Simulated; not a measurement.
# H4N2Si2: relaxing the atoms, batch in weak fields and harmonic vibrations, part 2 of 2

Aim: for H4N2Si2, 6 runs in a chain (relaxing the atoms, batch in weak fields and harmonic vibrations).

DFT wB97X-V, Gaussian basis cc-pV(T+d)Z, and further levels as typed in the inputs.

## Step 7: Batch in weak fields

It takes final geometries of earlier steps.

Contents of input.yaml:

```yaml
hamiltonian:
  xc: { name: B2PLYP }
batch:
  members: [f0p.yaml, f0m.yaml, f1p.yaml, f1m.yaml, f2p.yaml, f2m.yaml]
output:
  forces: true
scf:
  lower_state_search: "off"
# f0m.yaml, one of 6 members:
crystal:
  periodic: [false, false, false]
  atoms:
    - { symbol: Si, position_ang: [1.32949873, -0.00163547, 0.10799533] }
    - { symbol: Si, position_ang: [-1.32493414, 0.00641971, 0.10408787] }
    - { symbol: "N", position_ang: [0.00602816, 0.93626102, -0.51185858] }
    - { symbol: "N", position_ang: [0.00037809, -0.92728918, -0.51814759] }
    - { symbol: H, position_ang: [1.60504438, -0.00736208, 1.55753007] }
    - { symbol: H, position_ang: [2.57676041, -0.00273349, -0.66698265] }
    - { symbol: H, position_ang: [-1.60476993, 0.00242626, 1.55280479] }
    - { symbol: H, position_ang: [-2.56989269, 0.01273723, -0.67455924] }
basis:
  gaussian:
    orbitals: "cc-pV(T+d)Z.json"
    point_charges:
      - { charge: 2.500062, position_ang: [60.002264, 0.002353, 0.118859] }
      - { charge: -2.500062, position_ang: [-59.997736, 0.002353, 0.118859] }
```

Standard output, cut to the lines that bear on the results:

```text
Warning: RAYON_NUM_THREADS=4 ignored (pool sized by the plan → 4); use --threads N
[...]
Functional definition: B2PLYP
[...]
Member 3: Total energy: -18791.91767209 eV, -690.5902368299 hartree
Member 3: Atom 0 at     1.329499    -0.001635     0.107995 Å, force    -0.000153    -0.014860     0.000075 eV/Å
Member 3: Atom 1 at    -1.324934     0.006420     0.104088 Å, force     0.000298    -0.015017     0.000027 eV/Å
Member 3: Atom 2 at     0.006028     0.936261    -0.511859 Å, force    -0.000207     0.010093    -0.000279 eV/Å
Member 3: Atom 3 at     0.000378    -0.927289    -0.518148 Å, force     0.000127     0.009134     0.000678 eV/Å
Member 3: Atom 4 at     1.605044    -0.007362     1.557530 Å, force     0.000017     0.002627    -0.000092 eV/Å
Member 3: Atom 5 at     2.576760    -0.002733    -0.666983 Å, force    -0.000163     0.002598    -0.000174 eV/Å
[...]
Member 5: Atom 0 at     1.329499    -0.001635     0.107995 Å, force     0.000241     0.000148    -0.020222 eV/Å
Member 5: Atom 1 at    -1.324934     0.006420     0.104088 Å, force    -0.000241    -0.000007    -0.020233 eV/Å
Member 5: Atom 2 at     0.006028     0.936261    -0.511859 Å, force    -0.000162    -0.000652     0.010217 eV/Å
Member 5: Atom 3 at     0.000378    -0.927289    -0.518148 Å, force     0.000180     0.000606     0.010294 eV/Å
Member 5: Atom 4 at     1.605044    -0.007362     1.557530 Å, force     0.000090    -0.000045     0.005671 eV/Å
Member 5: Atom 5 at     2.576760    -0.002733    -0.666983 Å, force    -0.000488    -0.000104     0.004298 eV/Å
Member 5: Atom 6 at    -1.604770     0.002426     1.552805 Å, force    -0.000107    -0.000038     0.005691 eV/Å
Member 5: Atom 7 at    -2.569893     0.012737    -0.674559 Å, force     0.000488     0.000091     0.004304 eV/Å
Member 5: Dipole moment:    -0.000570    -0.001279     0.368384 e Å
Member 5: Checks for a lower state left out: starts, cluster_reference, orbital_swaps, neighbouring_geometries, increment
```

Run time: 58 s. Hardware: 4 threads of AMD EPYC 7R43 (Zen 3), shared host; peak memory 1.7 GiB.

## Step 8: Harmonic vibrations

It takes the final geometry of step 7.

Edit input.yaml of step 7 so:

```diff
@@ -1,10 +1 @@
-hamiltonian:
-  xc: { name: B2PLYP }
-batch:
-  members: [f0p.yaml, f0m.yaml, f1p.yaml, f1m.yaml, f2p.yaml, f2m.yaml]
-output:
-  forces: true
-scf:
-  lower_state_search: "off"
-# f0m.yaml, one of 6 members:
 crystal:
@@ -21,6 +12,5 @@
 basis:
-  gaussian:
-    orbitals: "cc-pV(T+d)Z.json"
-    point_charges:
-      - { charge: 2.500062, position_ang: [60.002264, 0.002353, 0.118859] }
-      - { charge: -2.500062, position_ang: [-59.997736, 0.002353, 0.118859] }
+  gaussian: { orbitals: "cc-pV(T+d)Z.json" }
+hamiltonian:
+  xc: { name: B2PLYP }
+phonons: {}
```

On the command line:

```bash
dft run input.yaml --threads 4 --pin off --max-ram 8192MiB --backend cpu --events-out ev --progress --plain --runs-dir out
```

Standard output, cut to the lines that bear on the results:

```text
Warning: RAYON_NUM_THREADS=4 ignored (pool sized by the plan → 4); use --threads N
[...]
Functional definition: B2PLYP
[...]
1350 factors; integrals over basis functions are off by at most 3.4e-4 eV
[...]
mean field -18785.91223589 eV, -690.3695411203 hartree, gradient 5.3e-6 eV, S^2 0.000000; 0 other end points of the search recorded, 0 dependent functions left out
12 core orbitals not correlated: weight in the atoms' cores, before any rotation towards them, 1.000 or more for the frozen orbitals, at most 0.000 for the correlated occupied ones
reference -18785.91240249 eV, -690.3695472428 hartree; 11, 11 occupied and 171, 171 virtual orbitals, 1350 factors
second order -22.24137354 eV of doubles, -0.00000000 eV of singles
[...]
1350 factors; integrals over basis functions are off by at most 3.4e-4 eV
[...]
1350 factors; integrals over basis functions are off by at most 3.4e-4 eV
mean field -18785.91215362 eV, -690.3695380968 hartree, gradient 2.5e-6 eV, S^2 0.000000; 0 other end points of the search recorded, 0 dependent functions left out
12 core orbitals not correlated: weight in the atoms' cores, before any rotation towards them, 1.000 or more for the frozen orbitals, at most 0.000 for the correlated occupied ones
reference -18785.91232022 eV, -690.3695442193 hartree; 11, 11 occupied and 171, 171 virtual orbitals, 1350 factors
second order -22.24134578 eV of doubles, -0.00000000 eV of singles
[...]
1350 factors; integrals over basis functions are off by at most 3.4e-4 eV
mean field -18785.90993392 eV, -690.3694565245 hartree, gradient 2.5e-6 eV, S^2 0.000000; 0 other end points of the search recorded, 0 dependent functions left out
12 core orbitals not correlated: weight in the atoms' cores, before any rotation towards them, 1.000 or more for the frozen orbitals, at most 0.000 for the correlated occupied ones
reference -18785.91010052 eV, -690.3694626470 hartree; 11, 11 occupied and 171, 171 virtual orbitals, 1350 factors
```

## Step 9: The output, continued: b2plyp-vib

The log, continued, cut to the lines that bear on the results:

```text
second order -22.24969565 eV of doubles, -0.00000000 eV of singles
[...]
1350 factors; integrals over basis functions are off by at most 3.4e-4 eV
[...]
mean field -18785.91442560 eV, -690.3696215908 hartree, gradient 2.5e-6 eV, S^2 0.000000; 0 other end points of the search recorded, 0 dependent functions left out
12 core orbitals not correlated: weight in the atoms' cores, before any rotation towards them, 1.000 or more for the frozen orbitals, at most 0.000 for the correlated occupied ones
reference -18785.91459221 eV, -690.3696277134 hartree; 11, 11 occupied and 171, 171 virtual orbitals, 1350 factors
second order -22.23305143 eV of doubles, -0.00000000 eV of singles
[...]
1350 factors; integrals over basis functions are off by at most 3.4e-4 eV
[...]
12 core orbitals not correlated: weight in the atoms' cores, before any rotation towards them, 1.000 or more for the frozen orbitals, at most 0.000 for the correlated occupied ones
reference -18785.91245879 eV, -690.3695493118 hartree; 11, 11 occupied and 171, 171 virtual orbitals, 1350 factors
second order -22.24100043 eV of doubles, -0.00000000 eV of singles
[...]
1350 factors; integrals over basis functions are off by at most 3.4e-4 eV
mean field -18785.91223026 eV, -690.3695409134 hartree, gradient 2.6e-6 eV, S^2 0.000000; 0 other end points of the search recorded, 0 dependent functions left out
12 core orbitals not correlated: weight in the atoms' cores, before any rotation towards them, 1.000 or more for the frozen orbitals, at most 0.000 for the correlated occupied ones
reference -18785.91239686 eV, -690.3695470359 hartree; 11, 11 occupied and 171, 171 virtual orbitals, 1350 factors
second order -22.24137544 eV of doubles, -0.00000000 eV of singles
```

## Step 10: The output, continued: b2plyp-vib

The log, continued, cut to the lines that bear on the results:

```text
[...]
1350 factors; integrals over basis functions are off by at most 3.4e-4 eV
mean field -18785.91223098 eV, -690.3695409398 hartree, gradient 2.6e-6 eV, S^2 0.000000; 0 other end points of the search recorded, 0 dependent functions left out
12 core orbitals not correlated: weight in the atoms' cores, before any rotation towards them, 1.000 or more for the frozen orbitals, at most 0.000 for the correlated occupied ones
reference -18785.91239758 eV, -690.3695470623 hartree; 11, 11 occupied and 171, 171 virtual orbitals, 1350 factors
second order -22.24137463 eV of doubles, -0.00000000 eV of singles
[...]
1350 factors; integrals over basis functions are off by at most 3.4e-4 eV
mean field -18785.91232919 eV, -690.3695445492 hartree, gradient 2.5e-6 eV, S^2 0.000000; 0 other end points of the search recorded, 0 dependent functions left out
[...]
Atom 0 at     1.329499    -0.001635     0.107995 Å, force    -0.000214     0.000132     0.000034 eV/Å
Atom 1 at    -1.324934     0.006420     0.104088 Å, force     0.000251    -0.000026     0.000012 eV/Å
Atom 2 at     0.006028     0.936261    -0.511859 Å, force    -0.000174     0.000422     0.000171 eV/Å
Atom 3 at     0.000378    -0.927289    -0.518148 Å, force     0.000161    -0.000465     0.000238 eV/Å
Atom 4 at     1.605044    -0.007362     1.557530 Å, force     0.000026    -0.000035    -0.000075 eV/Å
Atom 5 at     2.576760    -0.002733    -0.666983 Å, force    -0.000156    -0.000099    -0.000166 eV/Å
Atom 6 at    -1.604770     0.002426     1.552805 Å, force    -0.000045    -0.000028    -0.000052 eV/Å
Atom 7 at    -2.569893     0.012737    -0.674559 Å, force     0.000151     0.000098    -0.000162 eV/Å
Dipole moment:    -0.000565    -0.001283     0.379393 e Å
Vibrations: 205.17 446.46 510.19 538.70 659.65 670.70 700.81 712.12 838.68 838.74 846.21 949.30 1012.15 1036.18 2251.02 2260.99 2299.79 2302.85 cm⁻¹, zero-point energy 1.182792 eV
```

It took 7.9 min on 4 threads of AMD EPYC 7R43 (Zen 3), shared host; peak memory 0.68 GiB.

Harmonic frequencies from the force constants, with rigid motions projected out (i: imaginary):

| mode | cm⁻¹ | IR (km/mol) |
| --- | --- | --- |
| 1 | 205 | 5.0 |
| 2 | 447 | 4.8 |
| 3 | 510 | 0.0 |
| 4 | 539 | 3.6 |
| 5 | 660 | 1.5 |
| 6 | 671 | 17.9 |
| 7 | 701 | 85.7 |
| 8 | 713 | 0.0 |
| 9 | 839 | 0.0 |
| 10 | 839 | 12.4 |
| 11 | 847 | 132.1 |
| 12 | 950 | 174.1 |
| 13 | 1012 | 310.1 |
| 14 | 1036 | 25.6 |
| 15 | 2251 | 40.0 |
| 16 | 2261 | 179.9 |
| 17 | 2300 | 165.4 |
| 18 | 2303 | 49.4 |

## Step 11: Results

What follows sums up all 2 parts.

| step | level | energy above the lowest (eV) | charge | 2S+1 typed | ⟨S²⟩ | dipole (D) | time |
| --- | --- | --- | --- | --- | --- | --- | --- |
| 2 | wB97X-V, Gaussian basis cc-pV(T+d)Z | 0.000 | 0 | 1 | 0.00 | 1.99 | 54 s |
| 4 | wB97X-V, Gaussian basis cc-pV(T+d)Z | 0.000 | 0 | 1 | 0.00 | 1.99 | 2.8 min |
| 6 | B2PLYP, Gaussian basis cc-pV(T+d)Z | 0.000 | 0 | 1 | 0.00 | 1.82 | 87 s |
| 8 | B2PLYP, Gaussian basis cc-pV(T+d)Z | 0.000 | 0 | 1 | 0.00 | 1.82 | 7.9 min |

Energies compare only among runs of one formula, size, charge, level and basis; each such set counts from its lowest member.

| quantity | value |
| --- | --- |
| mean polarisability (step 3) | 8.47 Å³ |
| harmonic frequencies (step 4) | 212 to 2301 cm⁻¹ |
| zero-point energy (step 4) | 1.194 eV |
| mean polarisability (step 7) | 8.57 Å³ |
| harmonic frequencies (step 8) | 205 to 2303 cm⁻¹ |
| zero-point energy (step 8) | 1.183 eV |

**Reading.** In step 4 all modes are real: a minimum. In step 8 all modes are real: a minimum.
